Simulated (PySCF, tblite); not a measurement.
# CH₉AsB₂O: geometry, infrared bands, NMR shifts and spin-spin couplings

Wanted: the infrared bands, NMR shifts and spin-spin couplings of CH₉AsB₂O (`BCO[BH2-][AsH3+]`), by calculation.

The runs use tblite 0.8.0 and PySCF 2.14.0, with density-fitted response routines of our own; the level of theory stands in each step. All values are computed, except where a source is named. Atoms count from 0, in the outputs and in this text.

## 1. The starting structure

14 atoms, charge 0, multiplicity 1; geometry from: force field or distance geometry start.

Bonds of the start (Å): B0–C1 1.57, C1–O2 1.42, O2–B3 1.47, B3–As4 2.04, B0–H5 1.19, B0–H6 1.19, C1–H7 1.13, C1–H8 1.12, B3–H9 1.21, B3–H10 1.20, As4–H11 1.56, As4–H12 1.56, As4–H13 1.56.

## 2. Relaxing the molecule with GFN2-xTB

What the job is given:

```
{"job": {"kind": "relax", "xc": "GFN2-xTB", "basis": "xTB"}, "charge": 0, "multiplicity": 1}
B     -2.575900     0.939900    -0.287000
C     -1.499500    -0.051600     0.280200
O     -0.222100     0.313600    -0.207900
B      0.810700    -0.593800     0.310300
As     2.633100    -0.038900    -0.416500
H     -3.480900     0.534100    -0.948300
H     -2.507900     2.101700    -0.057400
H     -1.523300     0.022900     1.405400
H     -1.768000    -1.087800    -0.035300
H      0.854200    -0.543700     1.514700
H      0.595300    -1.726100    -0.027100
H      3.561900    -1.105700     0.242900
H      2.380200    -0.186800    -1.950200
H      2.741500     1.421800     0.124100
```

Run with:

```bash
$ OMP_NUM_THREADS=1 python probes_run.py task.json out
```

One launch serves the whole session: the jobs run in the order shown.

Output:

```text
step      E/eV     max force
  0    -423.09584    2.454
  1    -423.31791    1.990
  2    -423.94496    1.977
  3    -424.09580    1.225
  4    -424.28636    0.512
  5    -424.32433    0.537
  6    -424.42744    0.796
  7    -424.49377    0.688
  8    -424.53699    0.528
  9    -424.56094    0.483
 10    -424.57696    0.353
 11    -424.58866    0.254
 12    -424.60102    0.256
 13    -424.61171    0.304
 14    -424.62013    0.285
 15    -424.62858    0.287
 16    -424.63968    0.372
 17    -424.65235    0.352
 18    -424.66410    0.257
 19    -424.67265    0.218
 20    -424.67994    0.228
 21    -424.69112    0.278
 22    -424.70832    0.346
 23    -424.72415    0.439
 24    -424.74150    0.483
 25    -424.73254    0.906
 26    -424.78481    0.415
 27    -424.82065    0.399
 28    -424.93848    0.751
 29    -425.00539    0.801
 30    -425.04851    0.594
 31    -425.09924    0.543
 32    -425.15497    0.605
 33    -425.19604    0.651
 34    -425.23452    0.558
 35    -425.25914    0.428
 36    -425.27496    0.390
 37    -425.29087    0.459
 38    -425.30648    0.330
 39    -425.32141    0.262
 40    -425.33358    0.212
 41    -425.33928    0.167
 42    -425.34346    0.158
 43    -425.34705    0.132
 44    -425.35117    0.212
 45    -425.35653    0.258
 46    -425.36270    0.240
 47    -425.36867    0.222
 48    -425.37447    0.204
 49    -425.38045    0.198
 50    -425.38669    0.182
 51    -425.39305    0.207
 52    -425.39910    0.227
 53    -425.40440    0.201
 54    -425.40888    0.228
 55    -425.41149    0.263
 56    -425.41491    0.131
 57    -425.41657    0.077
 58    -425.41760    0.066
 59    -425.41835    0.070
 60    -425.41911    0.064
 61    -425.41969    0.054
 62    -425.42015    0.057
 63    -425.42069    0.067
 64    -425.42145    0.093
 65    -425.42246    0.091
 66    -425.42372    0.097
 67    -425.42508    0.092
 68    -425.42655    0.113
 69    -425.42800    0.112
 70    -425.42981    0.101
 71    -425.43158    0.104
 72    -425.43330    0.114
 73    -425.43522    0.111
 74    -425.43713    0.092
 75    -425.43883    0.075
 76    -425.44037    0.085
 77    -425.44204    0.117
 78    -425.44412    0.152
 79    -425.44686    0.166
 80    -425.45113    0.189
 81    -425.45731    0.203
 82    -425.46203    0.162
 83    -425.46499    0.163
 84    -425.46765    0.116
 85    -425.46945    0.093
 86    -425.47132    0.093
 87    -425.47234    0.080
 88    -425.47377    0.108
 89    -425.47563    0.168
 90    -425.47848    0.166
 91    -425.48199    0.130
 92    -425.48437    0.100
 93    -425.48652    0.114
 94    -425.48951    0.170
 95    -425.49352    0.184
 96    -425.49817    0.167
 97    -425.50051    0.315
 98    -425.50221    0.234
 99    -425.50556    0.132
100    -425.50682    0.137
101    -425.50883    0.081
102    -425.51021    0.108
103    -425.51124    0.106
104    -425.51263    0.090
105    -425.51370    0.069
106    -425.51488    0.073
107    -425.51578    0.071
108    -425.51667    0.105
109    -425.51754    0.096
110    -425.51835    0.113
111    -425.51906    0.067
112    -425.51954    0.039
113    -425.51993    0.050
114    -425.52046    0.066
115    -425.52107    0.063
116    -425.52176    0.081
117    -425.52245    0.072
118    -425.52298    0.052
119    -425.52336    0.098
120    -425.52371    0.050
121    -425.52403    0.038
122    -425.52429    0.039
123    -425.52467    0.041
124    -425.52502    0.048
125    -425.52532    0.044
126    -425.52554    0.031
127    -425.52570    0.032
128    -425.52584    0.031
129    -425.52602    0.034
130    -425.52636    0.044
131    -425.52705    0.054
132    -425.52841    0.082
133    -425.53076    0.107
134    -425.53359    0.187
135    -425.53612    0.162
136    -425.53851    0.137
137    -425.54029    0.092
138    -425.54002    0.255
139    -425.54545    0.079
140    -425.54816    0.081
141    -425.54977    0.301
142    -425.55238    0.071
143    -425.55352    0.077
144    -425.55454    0.246
145    -425.55579    0.111
146    -425.55683    0.069
147    -425.55991    0.206
148    -425.56190    0.276
149    -425.56625    0.085
150    -425.56395    0.643
151    -425.56965    0.099
152    -425.57174    0.067
153    -425.57351    0.408
154    -425.57759    0.130
155    -425.57996    0.146
156    -425.58158    0.510
157    -425.58664    0.126
158    -425.59100    0.124
159    -425.59688    0.369
160    -425.60312    0.184
161    -425.60982    0.199
162    -425.61488    0.249
163    -425.61799    0.206
164    -425.61836    0.391
165    -425.62185    0.074
166    -425.62303    0.090
167    -425.62448    0.135
168    -425.62559    0.107
169    -425.62692    0.077
170    -425.62891    0.132
171    -425.63111    0.223
172    -425.63384    0.195
173    -425.62896    0.381
174    -425.63845    0.102
175    -425.64095    0.109
176    -425.64665    0.166
177    -425.65616    0.271
178    -425.64678    0.528
179    -425.66781    0.383
180    -425.67390    0.418
181    -425.68575    0.161
182    -425.68355    0.532
183    -425.69676    0.160
184    -425.70214    0.123
185    -425.70896    0.335
186    -425.71388    0.184
187    -425.71590    0.198
188    -425.71992    0.096
189    -425.72297    0.171
190    -425.72477    0.175
191    -425.72602    0.098
192    -425.72661    0.092
193    -425.72747    0.069
194    -425.72831    0.058
195    -425.72890    0.040
196    -425.72948    0.063
197    -425.72992    0.079
198    -425.73031    0.073
199    -425.73078    0.069
200    -425.73148    0.082
201    -425.73230    0.081
202    -425.73305    0.085
203    -425.73386    0.077
204    -425.73474    0.084
205    -425.73574    0.072
206    -425.73662    0.066
207    -425.73715    0.047
208    -425.73744    0.049
209    -425.73773    0.068
210    -425.73805    0.085
211    -425.73908    0.108
212    -425.74017    0.107
213    -425.74226    0.131
214    -425.74448    0.144
215    -425.74735    0.123
216    -425.74930    0.106
217    -425.75094    0.067
218    -425.75184    0.123
219    -425.75266    0.084
220    -425.75338    0.085
221    -425.75403    0.083
222    -425.75439    0.081
223    -425.75490    0.049
224    -425.75549    0.061
225    -425.75632    0.060
226    -425.75783    0.113
227    -425.75908    0.113
228    -425.75975    0.147
229    -425.76176    0.067
230    -425.76322    0.069
231    -425.76555    0.099
232    -425.76583    0.150
233    -425.76666    0.046
234    -425.76704    0.035
235    -425.76763    0.039
236    -425.76790    0.041
237    -425.76813    0.041
238    -425.76842    0.048
239    -425.76900    0.062
240    -425.77003    0.090
241    -425.77163    0.104
242    -425.77364    0.099
243    -425.77485    0.138
244    -425.77526    0.212
245    -425.77704    0.100
246    -425.77758    0.078
247    -425.77816    0.044
248    -425.77854    0.051
249    -425.77889    0.059
250    -425.77923    0.046
251    -425.77952    0.066
252    -425.77988    0.065
253    -425.78040    0.066
254    -425.78087    0.081
255    -425.78137    0.076
256    -425.78186    0.044
257    -425.78206    0.040
258    -425.78221    0.033
259    -425.78228    0.024
260    -425.78234    0.012
261    -425.78235    0.009
```

The steps of the relaxation: (not every step is listed)

| step | energy from step 0 (eV) | largest force (eV/Å) |
| --- | --- | --- |
| 0 | 0.0000 | 2.4536 |
| 1 | -0.2221 | 1.9899 |
| 2 | -0.8491 | 1.9771 |
| 3 | -1.0000 | 1.2249 |
| 4 | -1.1905 | 0.5123 |
| 5 | -1.2285 | 0.5369 |
| 6 | -1.3316 | 0.7963 |
| 7 | -1.3979 | 0.6883 |
| 8 | -1.4411 | 0.5284 |
| 32 | -2.0591 | 0.6055 |
| 56 | -2.3191 | 0.1314 |
| 80 | -2.3553 | 0.1886 |
| 104 | -2.4168 | 0.0896 |
| 128 | -2.4300 | 0.0306 |
| 152 | -2.4759 | 0.0670 |
| 176 | -2.5508 | 0.1660 |
| 200 | -2.6356 | 0.0824 |
| 224 | -2.6596 | 0.0608 |
| 248 | -2.6827 | 0.0512 |
| 256 | -2.6860 | 0.0437 |
| 257 | -2.6862 | 0.0401 |
| 258 | -2.6864 | 0.0329 |
| 259 | -2.6864 | 0.0244 |
| 260 | -2.6865 | 0.0119 |
| 261 | -2.6865 | 0.0092 |

Distances of close pairs at the start and the end, largest changes first:

| bond | before (Å) | after (Å) | change (Å) |
| --- | --- | --- | --- |
| B3–As4 | 2.039 | 3.760 | +1.721 |
| O2–B3 | 1.469 | 1.318 | -0.151 |
| As4–H13 | 1.561 | 1.488 | -0.073 |
| As4–H11 | 1.561 | 1.490 | -0.071 |
| As4–H12 | 1.561 | 1.515 | -0.046 |
| B3–H9 | 1.206 | 1.172 | -0.035 |
| C1–H7 | 1.128 | 1.099 | -0.029 |
| B0–H5 | 1.192 | 1.167 | -0.025 |

The final coordinates are the input of the step that follows.

## 3. Infrared spectrum with GFN2-xTB

What the job is given:

```
{"job": {"kind": "ir", "xc": "GFN2-xTB", "basis": "xTB"}, "charge": 0, "multiplicity": 1}
B     -1.792576     1.090437    -0.344359
C     -1.327259    -0.390668    -0.119214
O     -0.034876    -0.536566     0.455307
B      0.189846    -0.981911     1.675792
As     1.811229     0.392255    -1.425832
H     -2.844343     1.263808    -0.818942
H     -1.107512     1.983138    -0.038019
H     -2.062431    -0.940364     0.485433
H     -1.296583    -0.902054    -1.092190
H      1.312022    -1.017929     2.010307
H     -0.685363    -1.336125     2.387696
H      2.587506    -0.730283    -0.828949
H      3.073693     0.849363    -2.128440
H      2.175969     1.256426    -0.270626
```

Output:

```text
mode    cm-1     km/mol
  1      22.8      0.66
  2      42.7      0.69
  3      60.5      3.45
  4      93.3      0.26
  5     118.4      7.70
  6     206.0      1.45
  7     222.7      0.78
  8     235.1      1.25
  9     317.5      1.21
 10     373.9     14.36
 11     509.2      2.29
 12     578.8      2.32
 13     760.7     14.29
 14     857.2    195.99
 15     888.6    112.14
 16     919.3     12.92
 17     961.6      7.54
 18    1004.8    219.43
 19    1020.4     80.75
 20    1033.8    105.92
 21    1042.2    101.86
 22    1165.8     19.08
 23    1173.5     40.65
 24    1197.5     10.64
 25    1279.8      7.78
 26    1364.7    223.27
 27    1406.0     25.72
 28    1852.6    852.92
 29    2005.7    762.04
 30    2019.4    486.54
 31    2520.9    191.62
 32    2631.9    151.89
 33    2659.9     55.22
 34    2707.6    108.88
 35    2866.5     25.21
 36    2890.6     29.29
```

Which atoms move in the most intense modes:

| cm⁻¹ | km/mol | atoms |
| --- | --- | --- |
| 857 | 196.0 | H6 29 %, B0 26 %, H5 24 %, C1 10 % |
| 1005 | 219.4 | H11 39 %, H13 38 %, H12 20 % |
| 1365 | 223.3 | B3 45 %, O2 36 % |
| 1853 | 852.9 | H12 99 % |
| 2006 | 762.0 | H11 83 %, H13 15 % |
| 2019 | 486.5 | H13 83 %, H11 15 % |
| 2521 | 191.6 | H10 92 % |
| 2632 | 151.9 | H9 91 % |

The optimised geometry no longer has the bonds of the starting formula, so what follows describes that rearranged structure.

## 4. NMR shieldings: PBE0/pcSseg-1

Same as in step 3 but for these lines:

```diff
@@ -1,2 +1,2 @@
-{"job": {"kind": "ir", "xc": "GFN2-xTB", "basis": "xTB"}, "charge": 0, "multiplicity": 1}
+{"job": {"kind": "nmr", "xc": "PBE0", "basis": "pcSseg-1"}, "charge": 0, "multiplicity": 1}
 B     -1.792576     1.090437    -0.344359
```

Method: GIAO PBE0/pcSseg-1 NMR shielding, non-relativistic, gas phase.

Output:

```text
coarse grid: 50304 points
cycle   1  E = -2403.4810019401  dE = -6.792e-01  |g| = 8.370e-01  |ddm| = 3.021e+00
cycle   2  E = -2403.3938382691  dE =  8.716e-02  |g| = 9.755e-01  |ddm| = 1.075e+00
cycle   3  E = -2403.5326637926  dE = -1.388e-01  |g| = 2.759e-01  |ddm| = 8.609e-01
cycle   4  E = -2403.5456663317  dE = -1.300e-02  |g| = 4.578e-02  |ddm| = 1.692e-01
cycle   5  E = -2403.5458116209  dE = -1.453e-04  |g| = 9.370e-03  |ddm| = 3.764e-02
cycle   6  E = -2403.5458249138  dE = -1.329e-05  |g| = 1.593e-03  |ddm| = 1.304e-02
cycle   7  E = -2403.5458257145  dE = -8.007e-07  |g| = 2.654e-04  |ddm| = 2.773e-03
final grid: 106256 points
cycle   8  E = -2403.5458940973  dE = -2.997e-08  |g| = 1.882e-04  |ddm| = 9.904e-04
cycle   9  E = -2403.5458941007  dE = -3.352e-09  |g| = 1.699e-04  |ddm| = 4.516e-04
cycle  10  E = -2403.5458941086  dE = -7.868e-09  |g| = 2.824e-05  |ddm| = 2.056e-04
cycle  11  E = -2403.5458941087  dE = -8.731e-11  |g| = 5.453e-06  |ddm| = 2.127e-05
converged SCF energy = -2403.5458941087

GIAO shielding tensors (ppm)
atom      isotropic    diamagn.    paramagn.     s11        s22        s33       span
  0 B       10.668     192.458    -181.790    -64.964    -28.143    125.110    190.074
  1 C      101.997     245.827    -143.830     74.060     88.642    143.290     69.230
  2 O       96.123     398.910    -302.786   -124.780     86.572    326.578    451.358
  3 B       55.901     197.649    -141.747     24.807     43.432     99.465     74.658
  4 As    1954.312    2876.038    -921.727   1862.334   1982.524   2018.078    155.745
  5 H       23.845      28.920      -5.074     16.527     26.326     28.684     12.157
  6 H       23.640      29.549      -5.909     14.728     26.329     29.864     15.136
  7 H       26.800      28.793      -1.992     23.353     25.827     31.220      7.867
  8 H       26.260      28.749      -2.488     21.899     24.978     31.903     10.004
  9 H       26.759      32.301      -5.542     25.348     25.771     29.157      3.809
 10 H       26.508      31.227      -4.719     25.543     26.464     27.516      1.972
 11 H       29.417      30.134      -0.717     22.032     24.951     41.269     19.237
 12 H       29.573      28.289       1.284     22.277     23.332     43.110     20.834
 13 H       29.443      30.415      -0.972     22.249     24.935     41.147     18.898
```

It took 32 s on 1 thread of Arm Neoverse N1, shared host; peak memory 0.8 GiB.

Shifts follow as δ = σ(reference) − σ, with reference shieldings (ppm) from runs at the same level and on the same kind of geometry: 1H TMS 31.72, 13C TMS 186.9, 17O H2O 336.1, 11B BF3·OEt2 100.1, 75As AsH3 1989. The references are single molecules in the gas phase, so shifts against H2O, NH3, PH3, H3PO4 or CFCl3 are not on the usual liquid scales and can be off by tens of ppm. Shifts against hydride references such as AlH4− lie on their own scale. Each atom is listed at this fixed geometry, with no averaging over motion; a spectrum would average atoms that exchange fast.

| atoms | σ (ppm) | δ (ppm) |
| --- | --- | --- |
| C1 | 102.0 | 84.9 |
| H6 | 23.64 | 8.08 |
| H5 | 23.85 | 7.87 |
| H8 | 26.26 | 5.46 |
| H10 | 26.51 | 5.21 |
| H9 | 26.76 | 4.96 |
| H7 | 26.80 | 4.92 |
| H11 | 29.42 | 2.30 |
| H13 | 29.44 | 2.27 |
| H12 | 29.57 | 2.14 |
| B0 | 10.7 | 89.4 |
| B3 | 55.9 | 44.2 |
| O2 | 96.1 | 240.0 |
| As4 | 1954 | 34 |

The run also stored atomic charges by several schemes (e):

| atoms | Mulliken | IAO | Hirshfeld | ESP fit |
| --- | --- | --- | --- | --- |
| B0 | 0.16 | 0.08 | 0.17 | 0.28 |
| C1 | -0.12 | -0.20 | -0.05 | -0.02 |
| O2 | -0.49 | -0.33 | -0.12 | -0.15 |
| B3 | 0.25 | 0.12 | 0.15 | 0.30 |
| As4 | -0.15 | 0.08 | 0.09 | -0.12 |

Mayer bond orders: B0–C1 1.01, C1–O2 0.81, O2–B3 1.28, B3–As4 0.00.

(Continued in part 2 of 2.)
